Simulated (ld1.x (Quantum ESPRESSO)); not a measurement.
# A TM potential for fluorine, from input to tests

Aim: build the potential from the settings below, then test how well it stands in for the atom: other configurations, scattering, ghost states and the plane-wave cutoff that it needs.

Program: ld1.x (Quantum ESPRESSO) 7.5. Reference atom: PBEsol, scalar-relativistic, spherical and spin-unpolarised. All values are calculated.

### 1 The atom and the settings

The settings as typed:

- element: fluorine (F, Z = 9)
- type: norm-conserving Troullier–Martins (Kleinman–Bylander form)
- frozen core: none
- valence charge: 9
- reference configuration: 1s2 2s2 2p5
- partial waves: 2p (bound): rc 0.85 bohr; 3d channel at 0.25 Ry: rc 0.95 bohr; 1s (bound): rc 0.30 bohr
- occupied shells without a wave: 2s
- local potential: the s channel
- core correction: not asked for

An earlier all-electron run gives the scale for the radii.

All-electron outer shells of the reference configuration (PBEsol, scalar-relativistic, ld1.x):

```tsv
shell	level (eV)	outermost node (bohr)	outermost maximum (bohr)
1s	-661.16	–	0.11
2s	-29.72	0.24	0.76
2p	-11.05	–	0.71
```

### 2 Generating the potential

F.in reads:

```
 &input
   title='F', zed=9., rel=1, dft='PBESOL', iswitch=3,
   config='[He] 2s2 2p5 3d-2',
   nld=3, rlderiv=1.05, eminld=-51.0, emaxld=5.0, deld=0.1
 /
 &inputp
   pseudotype=2, tm=.true., lloc=0,
   nlcc=.false.,
   file_pseudopw='F.UPF', file_wfcaegen='ae.wfc', file_wfcncgen='nc.wfc', file_beta='beta', file_chi='chi'
 /
3
2P  2  1   5.00   0.00  0.85  0.85  0.0
3D  3  2  -2.00   0.25  0.95  0.95  0.0
1S  1  0   2.00   0.00  0.30  0.30  0.0
 &test
   configts(1)='1s2 2s2 2p5'
 /
```

Command:

```
$ ld1.x < F.in > F.out
```

The output, F.out (without the banner and most projector matrices):

```text
     Program LD1 v.7.5
     --------------------------- All-electron run ----------------------------

     F
     scalar relativistic calculation

     atomic number is  9.00
     dft =PBESOL   lsd =0 sic =0 latt =0  beta=0.20 tr2=1.0E-14
     Exchange-correlation= PBESOL
                           (   1   4  10   8   0   0   0)
     mesh =1105 r(mesh) =  99.76081 a.u. xmin = -7.00 dx = 0.01250
     1 Ry =  13.60569312 eV, c = 137.03599908

     n l     nl                  e(Ry)          e(Ha)          e(eV)
     1 0     1S 1( 2.00)       -48.5945       -24.2973      -661.1624
     2 0     2S 1( 2.00)        -2.1844        -1.0922       -29.7204
     2 1     2P 1( 5.00)        -0.8123        -0.4061       -11.0517

     final scf error:  4.9E-15 reached in  22 iterations

     Etot =    -198.896219 Ry,     -99.448109 Ha,   -2706.120913 eV

     Ekin =     198.653027 Ry,      99.326514 Ha,    2702.812129 eV
     Encl =    -476.966171 Ry,    -238.483086 Ha,   -6489.455357 eV
     Eh   =      99.223089 Ry,      49.611545 Ha,    1349.998902 eV
     Exc  =     -19.806164 Ry,      -9.903082 Ha,    -269.476588 eV

     normalization and overlap integrals

     s(1S/1S) =  1.000000  <r> =   0.1767  <r2> =    0.0421  r(max) =   0.1139
     s(2S/2S) =  1.000000  <r> =   1.0060  <r2> =    1.2343  r(max) =   0.7617
     s(2P/2P) =  1.000000  <r> =   1.1047  <r2> =    1.6352  r(max) =   0.7066

     ------------------------ End of All-electron run ------------------------

     --------------------- Generating NC pseudopotential ---------------------

      Generating local pot.: lloc=0, matching radius rcloc =   0.3000

      Wfc   2P  rcut= 0.842  Using Troullier-Martins method

      Wfc   3D  rcut= 0.954  Using Troullier-Martins method

     ------------------- End of pseudopotential generation -------------------

     [... the all-electron block is printed once more ...]


     Computing logarithmic derivative in   1.04765
     Computing logarithmic derivative in   1.04765
     Computing the partial wave expansion
       no projector for channel:   0
     R is outside the sphere for l=    1 j= 0.00
     R is outside the sphere for l=    2 j= 0.00

     ---------------------- Testing the pseudopotential ----------------------

     F
     scalar relativistic calculation

     atomic number is  9.00   valence charge is  9.00
     dft =PBESOL   lsd =0 sic =0 latt =0  beta=0.20 tr2=1.0E-14
     mesh =1105 r(mesh) =  99.76081 xmin = -7.00 dx = 0.01250

     n l     nl             e AE (Ry)        e PS (Ry)    De AE-PS (Ry)
     1 0     1S   1( 2.00)      -48.59454      -48.59485        0.00031
     2 0     2S   1( 2.00)       -2.18441       -2.07793       -0.10648  !
     2 1     2P   1( 5.00)       -0.81228       -0.81230        0.00002

     eps = 6.0E-15  iter = 15

     Etot =    -198.896219 Ry,     -99.448109 Ha,   -2706.120913 eV
     Etotps =  -196.849481 Ry,     -98.424740 Ha,   -2678.273628 eV

     Ekin =     171.626801 Ry,      85.813400 Ha,    2335.101584 eV
     Encl =    -445.551366 Ry,    -222.775683 Ha,   -6062.035154 eV
     Ehrt =      97.206493 Ry,      48.603246 Ha,    1322.561711 eV
     Ecxc =     -19.128907 Ry,      -9.564453 Ha,    -260.262033 eV
     Epseu=      -1.002502 Ry,      -0.501251 Ha,     -13.639737 eV

     ---------------------- End of pseudopotential test ----------------------
```

Wall time 1 s (1 thread, shared host). This counts the later configuration tests of the new file too.

All-electron and pseudo partial waves u(r) = r·R(r), from the program's wave files:

```
r (bohr)   1s AE   1s PS
   0.047  1.5954  1.3024
   0.095  2.1075  2.1147
   0.142  2.0911  2.2250
   0.190  1.8514  1.9191
   0.237  1.5484  1.5575
   0.285  1.2429  1.2429
   0.332  0.9782  0.9782
   0.380  0.7527  0.7527
   0.427  0.5752  0.5752
   0.475  0.4328  0.4328
   0.522  0.3252  0.3252
   0.570  0.2413  0.2413
   0.617  0.1793  0.1793
   0.665  0.1318  0.1318
   0.712  0.0972  0.0972
   0.760  0.0710  0.0710
   0.807  0.0521  0.0521
   0.855  0.0379  0.0379
   0.902  0.0277  0.0277
   0.950  0.0201  0.0201
   0.997  0.0146  0.0146
   1.045  0.0106  0.0106
   1.092  0.0077  0.0077
   1.140  0.0056  0.0056
   1.187  0.0040  0.0040
   1.235  0.0029  0.0029
```

### 3 Configuration tests

F.test.in reads:

```
 &input
   title='F', zed=9., rel=1, dft='PBESOL', iswitch=2,
   config='[He] 2s2 2p5 3d-2'
 /
 &test
   file_pseudo='F.UPF', nconf=8,
   configts(1)='1s2 2s2 2p5',
   configts(2)='1s2 2s2 2p4',
   configts(3)='1s2 2s2 2p3',
   configts(4)='1s2 2s2 2p2',
   configts(5)='1s1 2s2 2p5',
   configts(6)='1s2 2s1 2p6',
   configts(7)='1s2 2s2 2p4.5',
   configts(8)='1s2 2s1 2p5'
 /
```

Command:

```
$ ld1.x < F.test.in > F.test.out
```

F.test.out, the pseudopotential blocks:

```text
     ---------------------- Testing the pseudopotential ----------------------

     F
     scalar relativistic calculation

     atomic number is  9.00   valence charge is  9.00
     dft =PBESOL   lsd =0 sic =0 latt =0  beta=0.20 tr2=1.0E-14
     mesh =1105 r(mesh) =  99.76081 xmin = -7.00 dx = 0.01250

     n l     nl             e AE (Ry)        e PS (Ry)    De AE-PS (Ry)
     1 0     1S   1( 2.00)      -48.59454      -48.59485        0.00031
     2 0     2S   1( 2.00)       -2.18441       -2.07793       -0.10648  !
     2 1     2P   1( 5.00)       -0.81228       -0.81230        0.00002

     eps = 1.5E-15  iter = 16

     Etot =    -198.896219 Ry,     -99.448109 Ha,   -2706.120914 eV
     Etotps =  -196.849481 Ry,     -98.424740 Ha,   -2678.273624 eV

     Ekin =     171.626801 Ry,      85.813400 Ha,    2335.101583 eV
     Encl =    -445.551365 Ry,    -222.775683 Ha,   -6062.035145 eV
     Ehrt =      97.206492 Ry,      48.603246 Ha,    1322.561706 eV
     Ecxc =     -19.128907 Ry,      -9.564453 Ha,    -260.262032 eV
     Epseu=      -1.002502 Ry,      -0.501251 Ha,     -13.639737 eV

     ---------------------- End of pseudopotential test ----------------------

     ---------------------- Testing the pseudopotential ----------------------

     F
     scalar relativistic calculation

     atomic number is  9.00   valence charge is  9.00
     dft =PBESOL   lsd =0 sic =0 latt =0  beta=0.20 tr2=1.0E-14
     mesh =1105 r(mesh) =  99.76081 xmin = -7.00 dx = 0.01250

     n l     nl             e AE (Ry)        e PS (Ry)    De AE-PS (Ry)
     1 0     1S   1( 2.00)      -50.11738      -50.11413       -0.00324
     2 0     2S   1( 2.00)       -3.46782       -3.34991       -0.11792  !
     2 1     2P   1( 4.00)       -2.07413       -2.07157       -0.00256

     eps = 6.8E-15  iter = 16

     Etot =    -197.476466 Ry,     -98.738233 Ha,   -2686.804198 eV
     Etotps =  -195.430757 Ry,     -97.715379 Ha,   -2658.970911 eV
     dEtot_ae =       1.419752 Ry
     dEtot_ps =       1.418723 Ry,   Delta E=       0.001029 Ry

     Ekin =     170.160824 Ry,      85.080412 Ha,    2315.155959 eV
     Encl =    -432.198239 Ry,    -216.099119 Ha,   -5880.356606 eV
     Ehrt =      85.662045 Ry,      42.831023 Ha,    1165.491498 eV
     Ecxc =     -18.122773 Ry,      -9.061386 Ha,    -246.572885 eV
     Epseu=      -0.932615 Ry,      -0.466308 Ha,     -12.688876 eV

     ---------------------- End of pseudopotential test ----------------------

     ---------------------- Testing the pseudopotential ----------------------

     F
     scalar relativistic calculation

     atomic number is  9.00   valence charge is  9.00
     dft =PBESOL   lsd =0 sic =0 latt =0  beta=0.20 tr2=1.0E-14
     mesh =1105 r(mesh) =  99.76081 xmin = -7.00 dx = 0.01250

     n l     nl             e AE (Ry)        e PS (Ry)    De AE-PS (Ry)
     1 0     1S   1( 2.00)      -52.03544      -52.02244       -0.01300  !
     2 0     2S   1( 2.00)       -4.97983       -4.84642       -0.13341  !
     2 1     2P   1( 3.00)       -3.59242       -3.58528       -0.00714  !

     eps = 2.5E-15  iter = 23

     Etot =    -194.663071 Ry,     -97.331535 Ha,   -2648.526005 eV
     Etotps =  -192.621873 Ry,     -96.310936 Ha,   -2620.754091 eV
     dEtot_ae =       4.233148 Ry
     dEtot_ps =       4.227608 Ry,   Delta E=       0.005540 Ry

     Ekin =     167.301899 Ry,      83.650949 Ha,    2276.258295 eV
     Encl =    -415.416013 Ry,    -207.708006 Ha,   -5652.022786 eV
     Ehrt =      73.184196 Ry,      36.592098 Ha,     995.721711 eV
     Ecxc =     -16.891184 Ry,      -8.445592 Ha,    -229.816273 eV
     Epseu=      -0.800771 Ry,      -0.400385 Ha,     -10.895038 eV

     ---------------------- End of pseudopotential test ----------------------

     ---------------------- Testing the pseudopotential ----------------------

     F
     scalar relativistic calculation

     atomic number is  9.00   valence charge is  9.00
     dft =PBESOL   lsd =0 sic =0 latt =0  beta=0.20 tr2=1.0E-14
     mesh =1105 r(mesh) =  99.76081 xmin = -7.00 dx = 0.01250

     n l     nl             e AE (Ry)        e PS (Ry)    De AE-PS (Ry)
     1 0     1S   1( 2.00)      -54.31832      -54.28589       -0.03242  !
     2 0     2S   1( 2.00)       -6.68351       -6.53045       -0.15306  !
     2 1     2P   1( 2.00)       -5.33500       -5.31972       -0.01529  !

     eps = 7.7E-15  iter = 25

     Etot =    -190.217225 Ry,     -95.108612 Ha,   -2588.037187 eV
     Etotps =  -188.186658 Ry,     -94.093329 Ha,   -2560.409924 eV
     dEtot_ae =       8.678994 Ry
     dEtot_ps =       8.662822 Ry,   Delta E=       0.016172 Ry

     Ekin =     162.843424 Ry,      81.421712 Ha,    2215.597651 eV
     Encl =    -395.463866 Ry,    -197.731933 Ha,   -5380.560006 eV
     Ehrt =      60.529153 Ry,      30.264577 Ha,     823.541085 eV
     Ecxc =     -15.496656 Ry,      -7.748328 Ha,    -210.842751 eV
     Epseu=      -0.598713 Ry,      -0.299356 Ha,      -8.145903 eV

     ---------------------- End of pseudopotential test ----------------------

     ---------------------- Testing the pseudopotential ----------------------

     F
     scalar relativistic calculation

     atomic number is  9.00   valence charge is  9.00
     dft =PBESOL   lsd =0 sic =0 latt =0  beta=0.20 tr2=1.0E-14
     mesh =1105 r(mesh) =  99.76081 xmin = -7.00 dx = 0.01250

     n l     nl             e AE (Ry)        e PS (Ry)    De AE-PS (Ry)
     1 0     1S   1( 1.00)      -55.20258      -55.01514       -0.18744  !
     2 0     2S   1( 2.00)       -3.76678       -3.61722       -0.14956  !
     2 1     2P   1( 5.00)       -2.40804       -2.40206       -0.00598  !

     eps = 7.6E-15  iter = 14

     Etot =    -147.026661 Ry,     -73.513330 Ha,   -2000.399628 eV
     Etotps =  -145.061924 Ry,     -72.530962 Ha,   -1973.668028 eV
     dEtot_ae =      51.869558 Ry
     dEtot_ps =      51.787556 Ry,   Delta E=       0.082002 Ry

     Ekin =     127.490976 Ry,      63.745488 Ha,    1734.603089 eV
     Encl =    -331.906666 Ry,    -165.953333 Ha,   -4515.820238 eV
     Ehrt =      75.318273 Ry,      37.659136 Ha,    1024.757308 eV
     Ecxc =     -14.945383 Ry,      -7.472692 Ha,    -203.342301 eV
     Epseu=      -1.019124 Ry,      -0.509562 Ha,     -13.865885 eV

     ---------------------- End of pseudopotential test ----------------------

     ---------------------- Testing the pseudopotential ----------------------

     F
     scalar relativistic calculation

     atomic number is  9.00   valence charge is  9.00
     dft =PBESOL   lsd =0 sic =0 latt =0  beta=0.20 tr2=1.0E-14
     mesh =1105 r(mesh) =  99.76081 xmin = -7.00 dx = 0.01250

     n l     nl             e AE (Ry)        e PS (Ry)    De AE-PS (Ry)
     1 0     1S   1( 2.00)      -48.63862      -48.60685       -0.03177  !
     2 0     2S   1( 1.00)       -2.22012       -2.10567       -0.11445  !
     2 1     2P   1( 6.00)       -0.84401       -0.83712       -0.00689  !

     eps = 6.1E-15  iter = 17

     Etot =    -197.522087 Ry,     -98.761043 Ha,   -2687.424895 eV
     Etotps =  -195.582378 Ry,     -97.791189 Ha,   -2661.033818 eV
     dEtot_ae =       1.374132 Ry
     dEtot_ps =       1.267102 Ry,   Delta E=       0.107030 Ry

     Ekin =     171.169563 Ry,      85.584781 Ha,    2328.880542 eV
     Encl =    -443.512354 Ry,    -221.756177 Ha,   -6034.292983 eV
     Ehrt =      96.976346 Ry,      48.488173 Ha,    1319.430404 eV
     Ecxc =     -19.012235 Ry,      -9.506118 Ha,    -258.674640 eV
     Epseu=      -1.203698 Ry,      -0.601849 Ha,     -16.377141 eV

     ---------------------- End of pseudopotential test ----------------------

     ---------------------- Testing the pseudopotential ----------------------

     F
     scalar relativistic calculation

     atomic number is  9.00   valence charge is  9.00
     dft =PBESOL   lsd =0 sic =0 latt =0  beta=0.20 tr2=1.0E-14
     mesh =1105 r(mesh) =  99.76081 xmin = -7.00 dx = 0.01250

     n l     nl             e AE (Ry)        e PS (Ry)    De AE-PS (Ry)
     1 0     1S   1( 2.00)      -49.30361      -49.30277       -0.00084
     2 0     2S   1( 2.00)       -2.79410       -2.68247       -0.11163  !
     2 1     2P   1( 4.50)       -1.40819       -1.40714       -0.00105

     eps = 5.5E-16  iter = 14

     Etot =    -198.344238 Ry,     -99.172119 Ha,   -2698.610838 eV
     Etotps =  -196.297697 Ry,     -98.148849 Ha,   -2670.766230 eV
     dEtot_ae =       0.551980 Ry
     dEtot_ps =       0.551783 Ry,   Delta E=       0.000197 Ry

     Ekin =     171.053363 Ry,      85.526681 Ha,    2327.299559 eV
     Encl =    -439.328121 Ry,    -219.664060 Ha,   -5977.363593 eV
     Ehrt =      91.610348 Ry,      45.805174 Ha,    1246.422285 eV
     Ecxc =     -18.658687 Ry,      -9.329343 Ha,    -253.864367 eV
     Epseu=      -0.974600 Ry,      -0.487300 Ha,     -13.260113 eV

     ---------------------- End of pseudopotential test ----------------------

     ---------------------- Testing the pseudopotential ----------------------

     F
     scalar relativistic calculation

     atomic number is  9.00   valence charge is  9.00
     dft =PBESOL   lsd =0 sic =0 latt =0  beta=0.20 tr2=1.0E-14
     mesh =1105 r(mesh) =  99.76081 xmin = -7.00 dx = 0.01250

     n l     nl             e AE (Ry)        e PS (Ry)    De AE-PS (Ry)
     1 0     1S   1( 2.00)      -50.11801      -50.07854       -0.03947  !
     2 0     2S   1( 1.00)       -3.48092       -3.35302       -0.12791  !
     2 1     2P   1( 5.00)       -2.08348       -2.07119       -0.01230  !

     eps = 2.0E-15  iter = 20

     Etot =    -196.080875 Ry,     -98.040438 Ha,   -2667.816217 eV
     Etotps =  -194.150649 Ry,     -97.075325 Ha,   -2641.554156 eV
     dEtot_ae =       2.815343 Ry
     dEtot_ps =       2.698831 Ry,   Delta E=       0.116512 Ry

     Ekin =     169.755939 Ry,      84.877970 Ha,    2309.647216 eV
     Encl =    -430.426917 Ry,    -215.213459 Ha,   -5856.256549 eV
     Ehrt =      85.711041 Ry,      42.855521 Ha,    1166.158126 eV
     Ecxc =     -18.032539 Ry,      -9.016270 Ha,    -245.345197 eV
     Epseu=      -1.158173 Ry,      -0.579087 Ha,     -15.757753 eV

     ---------------------- End of pseudopotential test ----------------------
```

The tests as a table, with energies relative to 1s2 2s2 2p5.

```tsv
valence configuration	charge	ΔE all-electron (eV)	error AE − PS (meV)
1s2 2s2 2p4	+1	19.317	+14
1s2 2s2 2p3	+2	57.595	+75
1s2 2s2 2p2	+3	118.084	+220
1s1 2s2 2p5	+1	705.721	+1116
1s2 2s1 2p6	0	18.696	+1456
1s2 2s2 2p4.5	+0.5	7.510	+2.7
1s2 2s1 2p5	+1	38.305	+1585
```

### 4 Does it scatter like the atom?

Taken from the files of the generation run. The phase is arctan(r·u′/u) with u = r·R, unwrapped, with energies in Ry. A pole is an energy at which the radial function vanishes at the test radius. The pseudo phase is shifted by a multiple of π to meet the all-electron one at the reference energy. Levels narrower than the energy grid can be missing from the poles. The last column is the largest difference on the grid between −1 and +1 Ry.

| channel | radius (bohr) | reference (Ry) | poles AE | poles PS | window around the reference with phases within 0.05 rad (Ry) | largest difference near zero (rad) |
| --- | --- | --- | --- | --- | --- | --- |
| s | 1.05 | -48.59 | -48.55, 4.01 | -48.55, 4.46 | below -4.2 | 0.048 |
| p | 1.05 | -0.81 | 3.74 | 3.77 | the whole range | 0.000 |
| d | 1.05 | 0.25 | none | none | the whole range | 0.000 |

Phases (rad) along the scan:

```
E (Ry)    s AE    s PS    p AE    p PS
-51.00   1.432   1.432   1.436   1.436
-48.20  -1.712  -1.712   1.432   1.432
-45.40  -1.718  -1.718   1.427   1.427
-42.60  -1.723  -1.723   1.423   1.423
-39.80  -1.729  -1.729   1.417   1.417
-37.00  -1.736  -1.736   1.411   1.411
-34.20  -1.743  -1.743   1.405   1.405
-31.40  -1.752  -1.752   1.397   1.397
-28.60  -1.762  -1.762   1.388   1.388
-25.80  -1.774  -1.774   1.378   1.378
-23.00  -1.788  -1.788   1.365   1.365
-20.20  -1.807  -1.807   1.350   1.350
-17.40  -1.831  -1.831   1.331   1.331
-14.60  -1.866  -1.865   1.306   1.306
-11.80  -1.918  -1.917   1.270   1.270
 -9.00  -2.011  -2.009   1.213   1.213
 -6.20  -2.233  -2.221   1.105   1.105
 -3.40  -3.102  -3.022   0.792   0.793
 -0.60  -4.303  -4.255  -0.646  -0.646
  2.20  -4.620  -4.597  -1.438  -1.437
  5.00  -4.750  -4.733  -1.644  -1.642
```

### 5 Cutoff and ghost test in a Bessel basis

A separate test, outside the generator: the pseudo-atom's Hamiltonian at the reference potential is diagonalised in spherical Bessel functions j_l(qr) that vanish at 20 bohr, with q² up to the cutoff.

Even at 400 Ry an occupied level stays 2849 mRy from its reference, so no cutoffs are read. The ghost test is not conclusive.

### 6 Outcome

```
                                                quantity                       value
                                                 cutoffs              not determined
                                            bound ghosts              not determined
                       largest miss of a reference level               1449 meV (2s)
                            largest test error (AE − PS)  +1585 meV, for 1s2 2s1 2p5
largest phase difference near zero energy, channels read                   0.048 rad
```

What this shows: Already in the reference configuration the 2s level is off by 1449 meV; it has no partial wave or projector of its own. The worst unpolarised test, 1s2 2s1 2p5, is off by 1585 meV on 38.3 eV; by total energies transferability rates as poor. Even at 400 Ry an occupied level stays 2849 mRy from its reference, so no cutoffs are read. Ghosts could not be judged. Of the channels read, s scatters worst near zero energy, by up to 0.05 rad.
